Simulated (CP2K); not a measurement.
**SnH2F2 (SMILES [F][SnH2][F]) at PBE/DZVP-MOLOPT-SR-GTH (core potential)**

Aim: the vertical ionisation energy of SnH2F2 at PBE/DZVP-MOLOPT-SR-GTH (core potential), from 2 runs. 

The results are computed with CP2K 2026.2.

1 further run of the same task is left out (set aside as unsound or not needed).

### Step 1. The structure to begin with

SnH2F2 has 5 atoms, charge 0, and is taken as a singlet. SMILES: `[F][SnH2][F]`. The coordinates come from a PBE0-D4/def2-TZVP relaxation.

Bond lengths: F1–Sn2 1.909 Å, Sn2–F3 1.909 Å, Sn2–H4 1.692 Å, Sn2–H5 1.692 Å. Angles: F1–Sn2–F3 103.3°, F1–Sn2–H4 107.1°, F1–Sn2–H5 107.1°, F3–Sn2–H4 107.1°, F3–Sn2–H5 107.1°, H4–Sn2–H5 123.6°.

### Step 2. A single-point energy at PBE/DZVP-MOLOPT-SR-GTH (core potential)

The input, molecule.xyz:

```xyz
5

F     -0.343500    -0.356300     1.741400
Sn     0.128900    -0.073200    -0.086200
F     -1.231200     1.110700    -0.712400
H     -0.087400    -1.547100    -0.889100
H      1.583200     0.792100    -0.095000
```

The input, molecule.inp:

```
&global
   project_name molecule
   run_type ENERGY
   print_level MEDIUM
&end global

&force_eval
   method QS
   &dft
      basis_set_file_name BASIS_MOLOPT
      potential_file_name GTH_POTENTIALS
      ! Quickstep
      &qs
         method GPW
         eps_default 1.0E-10
      &end qs
      &mgrid
         cutoff 400
         rel_cutoff 50
         ngrids 4
      &end mgrid
      ! isolated system
      &poisson
         periodic NONE
         poisson_solver MULTIPOLE
      &end poisson
      &scf
         scf_guess ATOMIC
         eps_scf 1.0E-06
         max_scf 40
         &ot
            minimizer DIIS
            preconditioner FULL_SINGLE_INVERSE
         &end ot
         &outer_scf
            eps_scf 1.0E-06
            max_scf 8
         &end outer_scf
      &end scf
      &xc
         &xc_functional PBE
         &end xc_functional
      &end xc
      ! extra output
      &print
         &moments
            periodic F
            reference COM
            max_moment 1
         &end moments
         &mo_cubes
            nlumo 3
            nhomo -1
            write_cube F
         &end mo_cubes
         &hirshfeld OFF
         &end hirshfeld
      &end print
   &end dft
   &subsys
      ! vacuum box
      &cell
         abc 9.8 9.7 9.6
         periodic NONE
      &end cell
      &topology
         coord_file_name molecule.xyz
         coord_file_format XYZ
         &center_coordinates
         &end center_coordinates
      &end topology
      &kind F
         basis_set DZVP-MOLOPT-SR-GTH-q7
         potential GTH-PBE-q7
      &end kind
      &kind Sn
         basis_set DZVP-MOLOPT-SR-GTH-q4
         potential GTH-PBE-q4
      &end kind
      &kind H
         basis_set DZVP-MOLOPT-SR-GTH-q1
         potential GTH-PBE-q1
      &end kind
   &end subsys
&end force_eval
```

Command:

```sh
$ OMP_NUM_THREADS=1 cp2k.psmp molecule.inp > molecule.out
```

Log, cut to the lines that bear on the results:

```text
CP2K| version string:                                       CP2K version 2026.2
[...]
 GLOBAL| Method name                                                        CP2K
[...]
 GLOBAL| Run type                                                         ENERGY
[...]
 DFT| Spin restricted Kohn-Sham (RKS) calculation                            RKS
 DFT| Multiplicity                                                             1
[...]
 DFT| Charge                                                                   0
[...]
 FUNCTIONAL| PBE:
 QS| Method:                                                                 GPW
[...]
 QS| Density cutoff [a.u.]:                                                200.0
[...]
 QS| Relative density cutoff [a.u.]:                                        25.0
[...]
                             - Atoms:                                          5
[...]
                             - Spherical basis functions:                     49
[...]
 Number of electrons:                                                         20
[...]
     1 OT DIIS     0.80E-01    0.8     0.26365319       -50.4370736122 -5.04E+01
[...]
     3 OT DIIS     0.80E-01    0.8     0.00000090       -53.1482366947 -9.25E-10
  *** SCF run converged in     3 steps ***
[...]
  Overlap energy of the core charge distribution:               0.00000160072235
  Self energy of the core charge distribution:               -138.90617149202160
  Core Hamiltonian energy:                                     38.82935644472243
  Hartree energy:                                              57.99189669851668
  Exchange-correlation energy:                                -11.06331994664455
  Total energy:                                               -53.14823669470468
[...]
                     Mulliken Population Analysis
 #  Atom  Element  Kind  Atomic population                           Net charge
       1     F        1          7.524346                             -0.524346
       2     Sn       2          3.113205                              0.886795
       3     F        1          7.525314                             -0.525314
       4     H        3          0.918593                              0.081407
       5     H        3          0.918542                              0.081458
 # Total charge                             20.000000                 -0.000000
[...]
  Dipole moment [Debye]
    X=  0.2813334E+01 Y= -0.1385122E+01 Z= -0.1843658E+01  Total=      3.6376482
[...]
 HOMO - LUMO gap [eV] :    6.787708
 ENERGY| Total FORCE_EVAL ( QS ) energy [hartree]            -53.148236694704678
[...]
```

It took 38 s on 1 thread of Arm Neoverse V2, shared host; peak memory 0.73 GiB.

### Step 3. The doublet cation, same level

The input, run.inp:

```
&GLOBAL
  PROJECT run
  RUN_TYPE ENERGY
  PRINT_LEVEL MEDIUM
&END GLOBAL

&FORCE_EVAL
  METHOD QUICKSTEP
  &DFT
    BASIS_SET_FILE_NAME BASIS_MOLOPT
    POTENTIAL_FILE_NAME GTH_POTENTIALS
    CHARGE 1
    MULTIPLICITY 2
    UNRESTRICTED_KOHN_SHAM T
    &QS
      METHOD GPW
      EPS_DEFAULT 1.0E-10
    &END QS
    &MGRID
      CUTOFF 400
      REL_CUTOFF 50
      NGRIDS 4
    &END MGRID
    &POISSON
      PERIODIC NONE
      POISSON_SOLVER MULTIPOLE
    &END POISSON
    &SCF
      SCF_GUESS ATOMIC
      EPS_SCF 1.0E-06
      MAX_SCF 40
      &OT ON
        MINIMIZER DIIS
        PRECONDITIONER FULL_SINGLE_INVERSE
      &END OT
      &OUTER_SCF
        EPS_SCF 1.0E-06
        MAX_SCF 5
      &END OUTER_SCF
    &END SCF
    &XC
      &XC_FUNCTIONAL PBE
      &END XC_FUNCTIONAL
    &END XC
    &PRINT
      &MOMENTS
        PERIODIC F
        REFERENCE COM
        MAX_MOMENT 1
      &END MOMENTS
      &MO_CUBES
        NLUMO 1
        NHOMO -1
        WRITE_CUBE F
      &END MO_CUBES
      &HIRSHFELD OFF
      &END HIRSHFELD
    &END PRINT
  &END DFT
  &SUBSYS
    &CELL
      ABC [angstrom] 9.8 9.7 9.6
      PERIODIC NONE
    &END CELL
    &COORD
      F     -0.343500    -0.356300     1.741400
      Sn     0.128900    -0.073200    -0.086200
      F     -1.231200     1.110700    -0.712400
      H     -0.087400    -1.547100    -0.889100
      H      1.583200     0.792100    -0.095000
    &END COORD
    &TOPOLOGY
      &CENTER_COORDINATES
      &END CENTER_COORDINATES
    &END TOPOLOGY
    &KIND F
      BASIS_SET DZVP-MOLOPT-SR-GTH-q7
      POTENTIAL GTH-PBE-q7
    &END KIND
    &KIND Sn
      BASIS_SET DZVP-MOLOPT-SR-GTH-q4
      POTENTIAL GTH-PBE-q4
    &END KIND
    &KIND H
      BASIS_SET DZVP-MOLOPT-SR-GTH-q1
      POTENTIAL GTH-PBE-q1
    &END KIND
  &END SUBSYS
&END FORCE_EVAL
```

Command:

```sh
$ OMP_NUM_THREADS=1 cp2k.psmp -i run.inp -o run.out
```

Log, cut to the lines that bear on the results:

```text
CP2K| version string:                                       CP2K version 2026.2
[...]
 GLOBAL| Method name                                                        CP2K
[...]
 GLOBAL| Run type                                                         ENERGY
[...]
 DFT| Spin unrestricted (spin-polarized) Kohn-Sham calculation               UKS
 DFT| Multiplicity                                                             2
[...]
 DFT| Charge                                                                   1
[...]
 FUNCTIONAL| PBE:
 QS| Method:                                                                 GPW
[...]
 QS| Density cutoff [a.u.]:                                                200.0
[...]
 QS| Relative density cutoff [a.u.]:                                        25.0
[...]
                             - Atoms:                                          5
[...]
                             - Spherical basis functions:                     49
[...]
 Number of electrons:                                                         10
[...]
     1 OT DIIS     0.80E-01    1.4     0.16311421       -49.2908398405 -4.93E+01
[...]
    24 OT DIIS     0.80E-01    1.4     0.00000085       -52.7196949505 -7.84E-10
  *** SCF run converged in    24 steps ***
[...]
  Overlap energy of the core charge distribution:               0.00000160072235
  Self energy of the core charge distribution:               -138.90617149202160
  Core Hamiltonian energy:                                     38.42446296468890
  Hartree energy:                                              58.45794293123760
  Exchange-correlation energy:                                -10.69593095508916
  Total energy:                                               -52.71969495046190
[...]
  Dipole moment [Debye]
    X=  0.3227238E+01 Y= -0.1592493E+01 Z= -0.2108254E+01  Total=      4.1708314
[...]
 HOMO - LUMO gap [eV] :    0.735033
 ENERGY| Total FORCE_EVAL ( QS ) energy [hartree]            -52.719694950461900
[...]
```

Run time: 92 s. Hardware: 1 thread of Arm Neoverse V2, shared host; peak memory 0.92 GiB.

### Step 4. Summary of results

Level: PBE/DZVP-MOLOPT-SR-GTH (core potential).

| quantity | value |
| --- | --- |
| singlet SnH2F2: total energy | -53.14824 Eh |
| singlet SnH2F2: dipole moment | 3.64 D |
| singlet SnH2F2: HOMO energy | -8.29 eV |
| singlet SnH2F2: LUMO energy | -1.50 eV |
| singlet SnH2F2: HOMO–LUMO gap | 6.79 eV |
| doublet cation: total energy | -52.71969 Eh |
| doublet cation: HOMO energy (highest over α and β) | -15.77 eV |
| doublet cation: LUMO energy (lowest over α and β) | -15.03 eV |
| doublet cation: ⟨S²⟩ | 0.756 |
| vertical ionisation energy (to the doublet cation) | 11.661 eV |

**Reading.** Removing an electron at fixed nuclei costs 11.66 eV (1125 kJ/mol). The negative HOMO energy of the first species, 8.29 eV, lies 3.37 eV below that difference.
